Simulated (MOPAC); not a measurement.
**C6H11ClO2 (ethyl 4-chlorobutyrate): AM1**

What is the vertical ionisation energy of C6H11ClO2 (ethyl 4-chlorobutyrate) at AM1? 

The calculation is run with MOPAC 23.2.5.

2 further runs of the same task are left out: 2 that didn't finish.

### Step 1. The system as given

The species is C6H11ClO2 (20 atoms), meant as a singlet with charge 0. As SMILES, `CCOC(=O)CCCCl`. The shape was relaxed beforehand at AM1. This is a higher conformer, about 13 kJ/mol above the lowest found by a separate search.

Some bond lengths: C1–C2 1.509 Å, C2–O3 1.435 Å, O3–C4 1.367 Å, C4–O5 1.232 Å, C4–C6 1.499 Å, C6–C7 1.516 Å, C7–C8 1.511 Å, C8–Cl9 1.754 Å, C1–H10 1.117 Å, C1–H11 1.116 Å, C1–H12 1.116 Å, C2–H13 1.123 Å, C2–H14 1.121 Å, C6–H15 1.122 Å, C6–H16 1.123 Å, C7–H17 1.122 Å. Some angles: C1–C2–O3 110.9°, C2–O3–C4 118.0°, O3–C4–O5 118.9°, O3–C4–C6 112.8°, O5–C4–C6 128.3°, C4–C6–C7 111.2°, C6–C7–C8 111.0°, C7–C8–Cl9 111.5°, C1–C2–H13 111.6°, C1–C2–H14 111.1°.

### Step 2. The harmonic vibrations at AM1

Input file run.mop:

```
FORCE THERMO(298,398,100) AM1 AUX(PRECISION=9) THREADS=1
job C6H11ClO2

C     -2.098448 +1    -1.836684 +1    -1.632529 +1
C     -0.827571 +1    -1.918617 +1    -0.823679 +1
O     -0.693113 +1    -0.778445 +1     0.037671 +1
C     -0.203934 +1     0.378314 +1    -0.502017 +1
O      0.119421 +1     0.390407 +1    -1.690742 +1
C     -0.139007 +1     1.500987 +1     0.489862 +1
C      1.295383 +1     1.831696 +1     0.852267 +1
C      1.874997 +1     0.784407 +1     1.774309 +1
Cl     3.556839 +1     1.115427 +1     2.144983 +1
H     -2.052472 +1    -0.967526 +1    -2.332998 +1
H     -2.223877 +1    -2.773662 +1    -2.225652 +1
H     -2.983434 +1    -1.709601 +1    -0.964398 +1
H     -0.852987 +1    -2.776007 +1    -0.098170 +1
H      0.070805 +1    -1.999012 +1    -1.489978 +1
H     -0.723230 +1     1.229254 +1     1.408226 +1
H     -0.622362 +1     2.395749 +1     0.013461 +1
H      1.318044 +1     2.834894 +1     1.355116 +1
H      1.911956 +1     1.909652 +1    -0.083134 +1
H      1.837998 +1    -0.227401 +1     1.301785 +1
H      1.331803 +1     0.760094 +1     2.749630 +1
```

Launch:

```
$ mopac run.mop
```

run.out:

```text
MOPAC v23.2.5
AM1 CALCULATION RESULTS
[...]
           Empirical Formula: C6 H11 O2 Cl  =    20 atoms
      MOLECULAR POINT GROUP   :   C1
[...]
 DIPOLE           X         Y         Z       TOTAL
 POINT-CHG.    -0.980     0.697     1.853     2.209
 HYBRID        -0.125    -0.086     0.045     0.158
 SUM           -1.104     0.610     1.898     2.279
          GRADIENT NORM =   0.04103
[...]
         ENERGY IS NOT MEANINGFULL. ZERO POINT ENERGY PRINTED
[...]
 FREQUENCY           -13.74         C  1 -- C  2         +14.0% (-99.9%)      0.0%
[...]
 FREQUENCY            37.39         C  1 -- C  2         +15.6% (999.0%)      0.0%
[...]
 FREQUENCY          3090.34         C  6 -- H 15         +48.4% ( 68.6%)     97.7%
[...]
 FREQUENCY          3098.74         C  2 -- H 13         +55.2% ( 73.4%)     97.5%
[...]
 FREQUENCY          3099.66         C  7 -- H 18         +25.3% ( 49.4%)     96.6%
[...]
 FREQUENCY          3158.83         C  1 -- H 12         +34.5% ( 56.6%)     96.6%
[...]
   TEMP. (K)   PARTITION FUNCTION   H.O.F.    ENTHALPY  HEAT CAPACITY ENTROPY
                                   KCAL/MOL   CAL/MOLE    CAL/K/MOL  CAL/K/MOL
 298.00  VIB.     0.3671D+05                  4973.0353    29.5369    37.5753
         ROT.     0.9792D+06                   888.2803     2.9808    30.3933
         INT.     0.3595D+11                  5861.3156    32.5178    67.9686
         TRA.     0.1787D+28                  1480.4672     4.9680    40.9364
         TOT.                     -122.678    7341.7827    37.4858   108.9050
 298.00  VIB.     0.3671D+05                  4973.0353    29.5369    37.5753
         ROT.     0.9792D+06                   888.2803     2.9808    30.3933
[...]
           FORCE CONSTANT IN CARTESIAN COORDINATES (Millidynes/A)
    ATOM   CHEMICAL       X               Y               Z
   NUMBER   SYMBOL  FORCE CONSTANT  FORCE CONSTANT  FORCE CONSTANT
      1       C        8.723278        8.324249        8.072810
      2       C        8.833048        8.564409        8.869873
      3       O        2.150677        8.741965        8.705235
      4       C        4.998857       12.491942       16.673613
      5       O        1.881782        4.656453       12.659332
      6       C        8.669826        8.802453        8.693026
      7       C        8.946597        8.453006        8.548416
      8       C        6.751765        8.030140        7.692992
      9      Cl        3.727544        0.358835        1.009082
     10       H        1.333376        1.375296        4.029344
[...]
 * JOB ENDED NORMALLY *
[...]
```

Run time: 0.36 s. Hardware: 1 thread of Intel Xeon 6975P-C (Granite Rapids), shared host.

### Step 3. The doublet cation: the energy at AM1

Input file job.mop:

```
AM1 DISP UHF CHARGE=1 1SCF THREADS=1 AUX(PRECISION=6)
C6H11ClO2, AM1

C     -2.098448 1    -1.836684 1    -1.632529 1
C     -0.827571 1    -1.918617 1    -0.823679 1
O     -0.693113 1    -0.778445 1     0.037671 1
C     -0.203934 1     0.378314 1    -0.502017 1
O      0.119421 1     0.390407 1    -1.690742 1
C     -0.139007 1     1.500987 1     0.489862 1
C      1.295383 1     1.831696 1     0.852267 1
C      1.874997 1     0.784407 1     1.774309 1
Cl     3.556839 1     1.115427 1     2.144983 1
H     -2.052472 1    -0.967526 1    -2.332998 1
H     -2.223877 1    -2.773662 1    -2.225652 1
H     -2.983434 1    -1.709601 1    -0.964398 1
H     -0.852987 1    -2.776007 1    -0.098170 1
H      0.070805 1    -1.999012 1    -1.489978 1
H     -0.723230 1     1.229254 1     1.408226 1
H     -0.622362 1     2.395749 1     0.013461 1
H      1.318044 1     2.834894 1     1.355116 1
H      1.911956 1     1.909652 1    -0.083134 1
H      1.837998 1    -0.227401 1     1.301785 1
H      1.331803 1     0.760094 1     2.749630 1
```

Launch:

```
$ mopac job.mop
```

job.out (excerpt; [...] marks lines left out):

```text
MOPAC v23.2.5
AM1 CALCULATION RESULTS
[...]
           Empirical Formula: C6 H11 O2 Cl  =    20 atoms
      MOLECULAR POINT GROUP   :   C1
[...]
     SCF FIELD WAS ACHIEVED
[...]
                              SUM =        117.04736 KCAL/MOL = FINAL HEAT OF FORMATION
          TOTAL ENERGY            =      -1925.31572 EV
          ELECTRONIC ENERGY       =      -8202.32258 EV
          CORE-CORE REPULSION     =       6277.00686 EV
          COSMO AREA              =        186.82 SQUARE ANGSTROMS
          COSMO VOLUME            =        184.60 CUBIC ANGSTROMS
          IONIZATION POTENTIAL    =         14.545913 EV
          ALPHA SOMO LUMO (EV)    =        -14.547 -6.243
          BETA  SOMO LUMO (EV)    =        -14.546 -9.352
          NO. OF ALPHA ELECTRONS  =         27
          NO. OF BETA  ELECTRONS  =         26
          MOLECULAR WEIGHT        =        150.6047         POINT GROUP:  C1
[...]
                             CARTESIAN COORDINATES
   1    C       -2.098448000    -1.836684000    -1.632529000
[...]
              NET ATOMIC CHARGES AND DIPOLE CONTRIBUTIONS
  ATOM NO.   TYPE          CHARGE      No. of ELECS.   s-Pop       p-Pop
    1          C          -0.262042        4.2620     1.23296     3.02908
    2          C          -0.064449        4.0644     1.25706     2.80739
    3          O          -0.119974        6.1200     1.87992     4.24005
    4          C           0.299270        3.7007     1.28852     2.41221
    5          O           0.120838        5.8792     1.91470     3.96446
    6          C          -0.139147        4.1391     1.23636     2.90279
    7          C          -0.184624        4.1846     1.22694     2.95768
    8          C          -0.151699        4.1517     1.23996     2.91174
    9         Cl          -0.039776        7.0398     1.98623     5.05354
   10          H           0.092367        0.9076     0.90763
   11          H           0.148054        0.8519     0.85195
   12          H           0.123242        0.8768     0.87676
[...]
 DIPOLE           X         Y         Z       TOTAL
 POINT-CHG.    -5.922    -0.846    -3.409     6.885
 HYBRID        -0.102    -0.218    -0.474     0.531
 SUM           -6.023    -1.064    -3.882     7.245
[...]
                    (S**2)  =    0.761268
[...]
 * JOB ENDED NORMALLY *
[...]
```

Wall time 0.06 s (1 thread of Intel Xeon 6975P-C (Granite Rapids), shared host).

### Step 4. Results

At AM1:

| quantity | value |
| --- | --- |
| run 2, AM1: heat of formation | -122.7 kcal/mol |
| run 2, AM1: lowest harmonic wavenumber | 14i cm⁻¹ (imaginary) |
| run 2, AM1: highest harmonic wavenumber | 3159 cm⁻¹ |
| doublet cation: total energy | -70.75405 Eh |
| doublet cation: HOMO energy (over α and β) | -14.55 eV |
| doublet cation: LUMO energy (over α and β) | -9.35 eV |
| doublet cation: heat of formation | 117.0 kcal/mol |
| doublet cation: ⟨S²⟩ | 0.761 |
| vertical ionisation energy (to the doublet cation) | 10.395 eV |

In words: Removing an electron at fixed nuclei costs 10.40 eV (1003 kJ/mol). 1 mode is imaginary (lowest 14i cm⁻¹); so small a value may be numerical noise or a very soft motion.
